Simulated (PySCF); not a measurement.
# C5H5O2−: runs on many settings, part 2 of 2

PySCF 2.14.0. Atoms count from 0. The steps go on from the part before.

**5. Indirect couplings: PBE0/6-31G**

The job: settings as JSON, then the geometry in Å.

```
{"job": {"kind": "j", "xc": "PBE0", "basis": "6-31G"}, "charge": -1, "multiplicity": 1}
C      1.972451     0.228775    -0.038081
C      0.910913    -0.558949    -0.160035
C     -0.480694    -0.156957    -0.014953
C     -1.436756    -1.073863    -0.169382
C     -0.932246     1.317466     0.318639
O     -0.044621     2.170700     0.461632
O     -2.158675     1.471357     0.404640
H      2.980829    -0.144741    -0.160884
H      1.836355     1.271603     0.189487
H      1.053908    -1.618465    -0.391384
H     -2.471998    -0.793280    -0.065438
H     -1.228269    -2.114330    -0.400267
```

With the program's defaults for keys left out, this is: PBE0/6-31G indirect spin-spin coupling, non-relativistic, gas phase.

Log:

```text
coarse grid: 10704 points
cycle   1  E = -343.3040592403  dE =  1.217e+00  |g| = 1.091e+00  |ddm| = 3.638e+00
cycle   2  E = -341.6317463673  dE =  1.672e+00  |g| = 2.414e+00  |ddm| = 4.219e+00
cycle   3  E = -343.4564136745  dE = -1.825e+00  |g| = 5.778e-01  |ddm| = 3.896e+00
cycle   4  E = -343.5455649096  dE = -8.915e-02  |g| = 2.030e-01  |ddm| = 6.986e-01
cycle   5  E = -343.5521238517  dE = -6.559e-03  |g| = 1.255e-01  |ddm| = 3.919e-01
cycle   6  E = -343.5566692418  dE = -4.545e-03  |g| = 2.173e-02  |ddm| = 1.676e-01
cycle   7  E = -343.5567049719  dE = -3.573e-05  |g| = 1.901e-02  |ddm| = 4.206e-02
cycle   8  E = -343.5567769872  dE = -7.202e-05  |g| = 3.140e-03  |ddm| = 2.134e-02
cycle   9  E = -343.5567792363  dE = -2.249e-06  |g| = 5.166e-04  |ddm| = 4.155e-03
final grid: 105320 points
cycle  10  E = -343.4962295369  dE = -1.114e-05  |g| = 8.895e-03  |ddm| = 2.482e-02
cycle  11  E = -343.4962107379  dE =  1.880e-05  |g| = 1.321e-02  |ddm| = 2.574e-02
cycle  12  E = -343.4962472381  dE = -3.650e-05  |g| = 1.498e-03  |ddm| = 1.611e-02
cycle  13  E = -343.4962477287  dE = -4.906e-07  |g| = 3.488e-04  |ddm| = 1.542e-03
cycle  14  E = -343.4962477522  dE = -2.358e-08  |g| = 1.007e-04  |ddm| = 4.632e-04
cycle  15  E = -343.4962477537  dE = -1.403e-09  |g| = 5.686e-05  |ddm| = 1.607e-04
cycle  16  E = -343.4962477545  dE = -8.033e-10  |g| = 9.039e-06  |ddm| = 7.126e-05
converged SCF energy = -343.4962477545

Indirect spin-spin couplings (Hz)
  i      j    bonds     total        FC       PSO       DSO        SD
  0 C    1 C    1     87.251    95.188    -8.112     0.175         -
  0 C    2 C    2     -7.851    -8.090     0.254    -0.015         -
  0 C    3 C    3     13.471    12.871     0.692    -0.091         -
  0 C    4 C    3      0.704     0.768    -0.084     0.020         -
  0 C    5 O    4     -5.093    -5.348     0.278    -0.023         -
  0 C    7 H    1    149.591   148.347     0.492     0.752         -
  0 C    8 H    1    175.845   174.954     0.065     0.826         -
  0 C    9 H    2     -8.703    -6.860    -1.388    -0.454         -
  0 C   10 H    4     -2.657    -2.493     0.204    -0.368         -
  0 C   11 H    4     -3.784    -3.796     0.293    -0.281         -
  1 C    2 C    1     65.111    67.098    -2.264     0.277         -
  1 C    3 C    2     -7.020    -7.021     0.013    -0.012         -
  1 C    4 C    2      0.652     0.676    -0.070     0.046         -
  1 C    5 O    3      1.033     0.901     0.137    -0.005         -
  1 C    6 O    3     -0.558    -0.456    -0.146     0.043         -
  1 C    7 H    2     -8.711    -6.748    -1.498    -0.465         -
  1 C    8 H    2    -10.807    -8.893    -1.564    -0.350         -
  1 C    9 H    1    147.373   145.955     0.375     1.043         -
  1 C   10 H    3     14.504    14.819     0.129    -0.444         -
  1 C   11 H    3     10.424    10.463    -0.125     0.087         -
  2 C    3 C    1     87.847    95.625    -7.997     0.219         -
  2 C    4 C    1     55.772    56.078    -0.672     0.365         -
  2 C    5 O    2     -7.954    -6.545    -1.402    -0.007         -
  2 C    6 O    2     -7.959    -7.262    -0.691    -0.006         -
  2 C    7 H    3     11.446    11.770     0.079    -0.403         -
  2 C    8 H    3      8.982     9.038    -0.177     0.121         -
  2 C    9 H    2     -2.219    -1.602    -0.515    -0.102         -
  2 C   10 H    2    -10.711    -8.577    -1.852    -0.282         -
  2 C   11 H    2     -8.968    -6.863    -1.735    -0.369         -
  3 C    4 C    2     -2.298    -2.415     0.082     0.035         -
  3 C    5 O    3     -1.346    -0.557    -0.842     0.053         -
  3 C    6 O    3     -1.403    -1.708     0.314    -0.010         -
  3 C    7 H    4     -4.446    -4.394     0.273    -0.326         -
  3 C    8 H    4     -4.910    -4.853     0.261    -0.318         -
  3 C    9 H    3      6.922     7.119    -0.274     0.077         -
  3 C   10 H    1    171.070   170.071     0.160     0.839         -
  3 C   11 H    1    150.154   148.882     0.452     0.821         -
  4 C    5 O    1     23.049    13.084    10.140    -0.175         -
  4 C    6 O    1     23.179    13.350    10.001    -0.172         -
  4 C    7 H    4     -1.237    -1.026     0.049    -0.260         -
  4 C    8 H    4     -0.743    -0.666    -0.254     0.176         -
  4 C    9 H    3      5.546     5.741     0.086    -0.281         -
  4 C   10 H    3      5.266     5.321    -0.218     0.162         -
  4 C   11 H    3      7.869     8.113     0.087    -0.330         -
  5 O    7 H    5     -0.610    -0.731    -0.002     0.123         -
  5 O    8 H    5      2.196     2.226     0.331    -0.361         -
  5 O    9 H    4     -0.415    -0.561    -0.049     0.195         -
  5 O   10 H    4      0.209     0.040    -0.031     0.201         -
  5 O   11 H    4     -0.620    -0.452    -0.378     0.210         -
  6 O    8 H    5      0.157    -0.062     0.066     0.153         -
  6 O    9 H    4     -0.577    -0.740    -0.025     0.188         -
  6 O   10 H    4      0.385     0.666    -0.057    -0.223         -
  6 O   11 H    4      0.265     0.236    -0.161     0.190         -
  7 H    8 H    2     -4.545    -2.806     1.431    -3.170         -
  7 H    9 H    3     13.121    13.860    -0.249    -0.489         -
  7 H   10 H    5      1.846     2.711     0.470    -1.335         -
  7 H   11 H    5      1.595     2.108     0.313    -0.826         -
  8 H    9 H    3     16.819    19.268     0.564    -3.013         -
  8 H   10 H    5      1.404     2.188     0.408    -1.192         -
  8 H   11 H    5      1.231     2.036     0.442    -1.247         -
  9 H   10 H    4     -2.321    -1.236     0.504    -1.589         -
  9 H   11 H    4     -0.617    -1.608    -0.744     1.735         -
 10 H   11 H    2     -3.858    -2.199     1.349    -3.008         -
```

Wall time 5.9 s (1 thread of Arm Neoverse V1, shared host); peak memory 0.51 GiB.

This basis has no tight s functions, so the Fermi-contact terms are rough.

A choice of the couplings up to four bonds, sorted by the number of bonds; isotopes 13C, 1H, 17O:

| pair | bonds | J (Hz) | Fermi contact (Hz) | dihedral (°) |
| --- | --- | --- | --- | --- |
| C0–H8 | 1 | 175.8 | 175.0 | – |
| C3–H10 | 1 | 171.1 | 170.1 | – |
| C3–H11 | 1 | 150.2 | 148.9 | – |
| C0–H7 | 1 | 149.6 | 148.3 | – |
| C1–H9 | 1 | 147.4 | 146.0 | – |
| C2–C3 | 1 | 87.8 | 95.6 | – |
| C0–C1 | 1 | 87.3 | 95.2 | – |
| C1–C2 | 1 | 65.1 | 67.1 | – |
| C2–C4 | 1 | 55.8 | 56.1 | – |
| C1–H8 | 2 | -10.8 | -8.9 | – |
| C2–H10 | 2 | -10.7 | -8.6 | – |
| C2–H11 | 2 | -9.0 | -6.9 | – |
| C1–H7 | 2 | -8.7 | -6.7 | – |
| C0–H9 | 2 | -8.7 | -6.9 | – |
| C2–O6 | 2 | -8.0 | -7.3 | – |
| C2–O5 | 2 | -8.0 | -6.5 | – |
| C0–C2 | 2 | -7.9 | -8.1 | – |
| C1–C3 | 2 | -7.0 | -7.0 | – |
| H8–H9 | 3 | 16.8 | 19.3 | -180 |
| C1–H10 | 3 | 14.5 | 14.8 | -180 |
| C0–C3 | 3 | 13.5 | 12.9 | 180 |
| H7–H9 | 3 | 13.1 | 13.9 | 0 |
| C2–H7 | 3 | 11.4 | 11.8 | -180 |
| C1–H11 | 3 | 10.4 | 10.5 | 0 |
| C2–H8 | 3 | 9.0 | 9.0 | 0 |
| C4–H11 | 3 | 7.9 | 8.1 | 180 |
| C3–H9 | 3 | 6.9 | 7.1 | 0 |
| C0–O5 | 4 | -5.1 | -5.3 | – |
| C3–H8 | 4 | -4.9 | -4.9 | – |
| C3–H7 | 4 | -4.4 | -4.4 | – |
| C0–H11 | 4 | -3.8 | -3.8 | – |
| C0–H10 | 4 | -2.7 | -2.5 | – |
| H9–H10 | 4 | -2.3 | -1.2 | – |
| C4–H7 | 4 | -1.2 | -1.0 | – |

The spin-dipole term was not solved, so all couplings lack that part.

The response was solved for the nuclei of C, H alone, so couplings that need other nuclei can be missing.

Quadrupole couplings from the field gradients of the same density:

| atom | isotope | eQq/h (MHz) | η |
| --- | --- | --- | --- |
| O5 | 17O | 8.669 | 0.48 |
| O6 | 17O | 8.350 | 0.50 |

Joined with the shifts from before (PBE0/pcSseg-1, unscaled), the couplings predict the line list below for 500 MHz.

1H NMR δ 8.14 (ddt, J = 16.8, 4.5, 1.3 Hz, 1H), 6.48 (ddd, J = 16.8, 13.1, 2.3 Hz, 1H), 6.29 (dq, J = 3.9, 1.9 Hz, 1H), 5.03 (ddt, J = 13.1, 4.5, 1.7 Hz, 1H), 4.71 (dt, J = 3.9, 1.4 Hz, 1H).

**6. NMR shieldings: LDA/Sadlej pVTZ**

The job, as its differences from that of step 5:

```diff
@@ -1,2 +1,2 @@
-{"job": {"kind": "j", "xc": "PBE0", "basis": "6-31G"}, "charge": -1, "multiplicity": 1}
+{"job": {"kind": "nmr", "xc": "LDA", "basis": "Sadlej pVTZ", "pop": false, "scf": {"conv": 1e-07}}, "charge": -1, "multiplicity": 1}
 C      1.972451     0.228775    -0.038081
```

Method: GIAO LDA/Sadlej pVTZ NMR shielding, non-relativistic, gas phase.

Log:

```text
final grid: 105320 points
cycle   1  E = -340.9458313044  dE =  9.755e-01  |g| = 1.164e+00  |ddm| = 7.721e+01
cycle   2  E = -331.9279313567  dE =  9.018e+00  |g| = 3.946e+00  |ddm| = 1.931e+03
cycle   3  E = -340.8458289466  dE = -8.918e+00  |g| = 1.121e+00  |ddm| = 1.933e+03
cycle   4  E = -341.2022029527  dE = -3.564e-01  |g| = 3.965e-01  |ddm| = 9.200e+00
cycle   5  E = -341.1531790238  dE =  4.902e-02  |g| = 5.493e-01  |ddm| = 6.133e+00
cycle   6  E = -341.2479747868  dE = -9.480e-02  |g| = 1.090e-01  |ddm| = 2.571e+00
cycle   7  E = -341.2483549867  dE = -3.802e-04  |g| = 1.099e-01  |ddm| = 8.758e-01
cycle   8  E = -341.2508543909  dE = -2.499e-03  |g| = 3.264e-02  |ddm| = 4.758e-01
cycle   9  E = -341.2510070898  dE = -1.527e-04  |g| = 1.733e-02  |ddm| = 2.819e-01
cycle  10  E = -341.2510789862  dE = -7.190e-05  |g| = 3.588e-03  |ddm| = 1.147e-01
cycle  11  E = -341.2510818360  dE = -2.850e-06  |g| = 1.119e-03  |ddm| = 6.036e-02
cycle  12  E = -341.2510821683  dE = -3.323e-07  |g| = 1.656e-04  |ddm| = 1.389e-02
cycle  13  E = -341.2510821737  dE = -5.368e-09  |g| = 9.923e-05  |ddm| = 3.408e-03
converged SCF energy = -341.2510821737

GIAO shielding tensors (ppm)
atom      isotropic    diamagn.    paramagn.     s11        s22        s33       span
  0 C       64.950     143.340     -78.390    -31.344     59.988    166.204    197.548
  1 C       44.619     249.957    -205.337    -54.629     57.410    131.077    185.706
  2 C       33.814     334.394    -300.580    -72.013     23.644    149.811    221.823
  3 C       66.813     135.732     -68.920    -14.868     64.012    151.294    166.162
  4 C       28.872     302.549    -273.677    -54.634     63.518     77.732    132.366
  5 O      -11.676     408.936    -420.611   -184.421    -73.590    222.985    407.407
  6 O        6.118     390.613    -384.495   -170.212    -23.241    211.809    382.021
  7 H       26.177      15.580      10.597     23.742     26.872     27.918      4.175
  8 H       22.902      48.078     -25.176     19.841     22.664     26.202      6.362
  9 H       23.757      52.409     -28.652     20.684     22.300     28.285      7.601
 10 H       24.590      14.794       9.796     22.536     23.931     27.302      4.766
 11 H       26.406      28.616      -2.209     23.277     27.700     28.242      4.965
```

It took 38 s on 1 thread of Arm Neoverse V1, shared host; peak memory 0.81 GiB.

In short: δ C4 164.6, C2 159.6, C1 148.8, C0 128.5, H8 8.71, H9 7.85 ppm.

**7. Side by side: NMR shifts**

Shifts (ppm) of some atoms, chosen among heavy atoms and hydrogens apart, with basis size and wall time:

| run | C4 | C3 | C0 | H9 | H10 | O5 | O6 | functions | time |
| --- | --- | --- | --- | --- | --- | --- | --- | --- | --- |
| PBE0/pcSseg-1 | 166.0 | 125.6 | 125.4 | 6.48 | 6.29 | 332.4 | 324.9 | 144 | 17 s |
| PBE0/pcSseg-0 | 177.2 | 133.0 | 132.8 | 6.50 | 6.50 | 359.1 | 358.3 | 73 | 6.5 s |
| LDA/Sadlej pVTZ | 164.6 | 126.6 | 128.5 | 7.85 | 7.02 | 353.3 | 335.5 | 213 | 38 s |

**8. Outcome**

What follows sums up all 2 parts.

| quantity | value |
| --- | --- |
| 13C shifts against TMS (PBE0/pcSseg-1) | 166.0, 157.3, 147.2, 125.6, 125.4 ppm |
| 1H shifts against TMS (PBE0/pcSseg-1) | 8.14, 6.48, 6.29, 5.03, 4.71 ppm |
| 17O shifts against H2O (PBE0/pcSseg-1) | 332.4, 324.9 ppm |
| lowest singlet (PBE0/def2-SVPD) | 3.56 eV (348 nm), f = 0.000 |
| brightest single state of those computed | state 6, 5.36 eV, f = 0.008 |
| lowest triplet | 3.06 eV |
| largest coupling of the table (PBE0/6-31G) | 1J(C,H) C0–H8, 175.8 Hz |
| range of the shift of O6 | 324.9 to 358.3 ppm |

Single values in the summary come from the first run of each kind that ended normally (PBE0/pcSseg-1; PBE0/def2-SVPD; PBE0/6-31G), which need not be the best level. The first singlet state (HOMO→LUMO 0.94) lies at 3.56 eV and is dark; of the 6 states computed, the strongest absorption comes from state 6 at 5.36 eV (the last computed, so partners may be missing). The lowest triplet lies 0.50 eV below the lowest singlet (triplets in Tamm-Dancoff, singlets in full TDDFT). The lowest singlet lies above −ε(HOMO); no detachment energy was computed, so the anion's states may not be bound. Of the pairs tabulated at PBE0/6-31G, C0–H8 couples most strongly (175.8 Hz; Fermi contact 175.0 Hz). Couplings across rotatable bonds belong to this one conformer; where others are populated, the observed values are averages. In ppm, O6 moves most: its shift spreads over 33.5 ppm, from 324.9 (PBE0/pcSseg-1) to 358.3 (PBE0/pcSseg-0). Couplings from bases without tight functions are rough.
